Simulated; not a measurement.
# InP: a single-point run

Wanted: a converged single-point run for InP, and a check of what comes out. The structure is shown as the input types it. The cell is built on a prototype (CsCl type) and needn't be the phase found in nature.

Method: density functional or hybrid calculation with the settings of its input, plane waves.

8 further runs of the same task are left out: 6 for a known fault of the program, 2 that didn't finish.

### Step 1. The system as given

The structure is cubic, space group Pm-3m (No. 221). The conventional cell has a = 3.413 Å, b = 3.413 Å, c = 3.413 Å, α = 90.00°, β = 90.00°, γ = 90.00°. In (site symmetry m-3m) is surrounded by 8 P at 2.96 Å. Around P (site symmetry m-3m) lie 8 In at 2.96 Å.

As a file:

```xyz
2
Lattice="3.4134 0.0000 0.0000 0.0000 3.4134 0.0000 0.0000 0.0000 3.4134" Properties=species:S:1:pos:R:3 pbc="T T T"
In    0.0000    0.0000    0.0000
P     1.7067    1.7067    1.7067
```

### Step 2. Running it

Input file input.yaml:

```yaml
crystal:
  lattice:
    - [3.413399131, 0.0, 0.0]
    - [0.0, 3.413399131, 0.0]
    - [0.0, 0.0, 3.413399131]
  atoms:
    - { symbol: In, position: [0.0, 0.0, 0.0] }
    - { symbol: P, position: [0.5, 0.5, 0.5] }
kpoints:
  mp_grid: { grid: [6, 6, 6] }
hamiltonian:
  xc: pbesol
  pseudopotentials: { kind: uspp }
scf:
  occupations: { method: fermi_dirac, width: 0.02 }
  n_extra_bands: 4
output:
  forces: true
  stress: true
  eigenvalues: true
```

Launch:

```
$ dft run input.yaml --threads 4 --pin off --max-ram 3686MiB --backend cpu --events-out ev --progress --plain --runs-dir out
```

Output:

```text
Error: YAML parse error: error: line 13 column 29: unknown variant `uspp`, expected one of nc, nc_fr, paw, paw_fr, all_electron
  --> <input>:13:29
   |
11 | hamiltonian:
12 |   xc: pbesol
13 |   pseudopotentials: { kind: uspp }
   |                             ^ unknown variant `uspp`, expected one of nc, nc_fr, paw, paw_fr, all_electron
14 | scf:
15 |   occupations: { method: fermi_dirac, width: 0.02 }
   |
```

It took 0.03 s on 4 threads, shared host; peak memory 0.04 GiB.

### Step 3. What went wrong

The run ended at the input check. Its message: «line 13 column 29: unknown variant `uspp`, expected one of nc, nc_fr, paw, paw_fr, all_electron»

The parser can't turn the typed value into what the key holds.


### Step 4. Again, with the input mended


input.yaml, as its differences from that of step 2:

```diff
@@ -12,3 +12,2 @@
   xc: pbesol
-  pseudopotentials: { kind: uspp }
 scf:
@@ -16,2 +15,3 @@
   n_extra_bands: 4
+  max_iter: 81
 output:
@@ -20 +20,3 @@
   eigenvalues: true
+basis:
+  ecutrho_ratio: 8
```

Launch:

```
$ dft run input.yaml --threads 4 --pin off --max-ram 3686MiB --backend cpu --events-out ev --progress --plain --runs-dir out
```

Excerpt of the output:

```text
[...]
Basis set: ecut = 420 eV, 751 PW (Γ), exchange–correlation on 72×72×72 points (8 copies of the dense FFT grid, shifted against one another)
[...]
k-points: 20 of 216
[...]
SCF iter   1: F=—  HF=-6264.838031 eV  |F-HF|=—  |Δ(HF+E_count)|=         —  Δρ=4.44e-3  dr2=1.21e-2  ethr=1.77e-3  ⟨swp⟩=6.5  Hψ=1683  notcnv=0
preconditioner: auto → none  [insulator: Δε(μ)=0.246 eV  Ē_g=14.409 eV  σ=0.020 eV  W_gap=0.79  n_scr=6 (ndim 8)  ℏωp=25.0 eV  f_vac=0.000  D(μ)=2.57/eV (n_scr^D=26)  ε∞_Penn≈4.0]
SCF iter   2: F=—  HF=-6264.833342 eV  |F-HF|=—  |Δ(HF+E_count)|=   4.69e-3  Δρ=1.65e-3  dr2=1.15e-3  ethr=6.72e-5  ⟨swp⟩=2.9  Hψ=577  notcnv=0  defer=3
[...]
SCF iter   5: F=—  HF=-6264.832990 eV  |F-HF|=—  |Δ(HF+E_count)|=   3.11e-6  Δρ=3.12e-5  dr2=3.43e-7  ethr=2.43e-8  ⟨swp⟩=1.8  Hψ=312  notcnv=0  defer=3
SCF iter   6: F=-6264.832989 eV  HF=-6264.832989 eV  |F-HF|=6.55e-11  |Δ(HF+E_count)|=   7.73e-8  Δρ=1.12e-6  dr2=2.76e-10  ethr=5.56e-10  ⟨swp⟩=6.1  Hψ=1214  notcnv=0
[...]
SCF converged after 6 iterations
Free energy (F): -6264.832989 eV
[...]
E sigma→0 (E₀):  -6264.831327 eV
[...]
Fermi energy:    10.432905 eV
[...]
  P = ⅓ Tr σ = -2.1836 GPa (-21.836 kbar)
[...]
```

Wall time 4.7 s (4 threads of an x86-64 CPU, shared host); peak memory 0.34 GiB.

### Step 5. Summary of results

| quantity | value |
| --- | --- |
| first try | refused |
| cause | value of the wrong kind |
| second try | converged, 6 SCF cycles |
| energy (zero set by the potentials) | -6264.8330 eV |
| pressure | -2.18 GPa |
| gap on the mesh | none (metal on this mesh) |
| largest force | 0.000 eV/Å |

With the input mended the run converges in 6 SCF cycles.
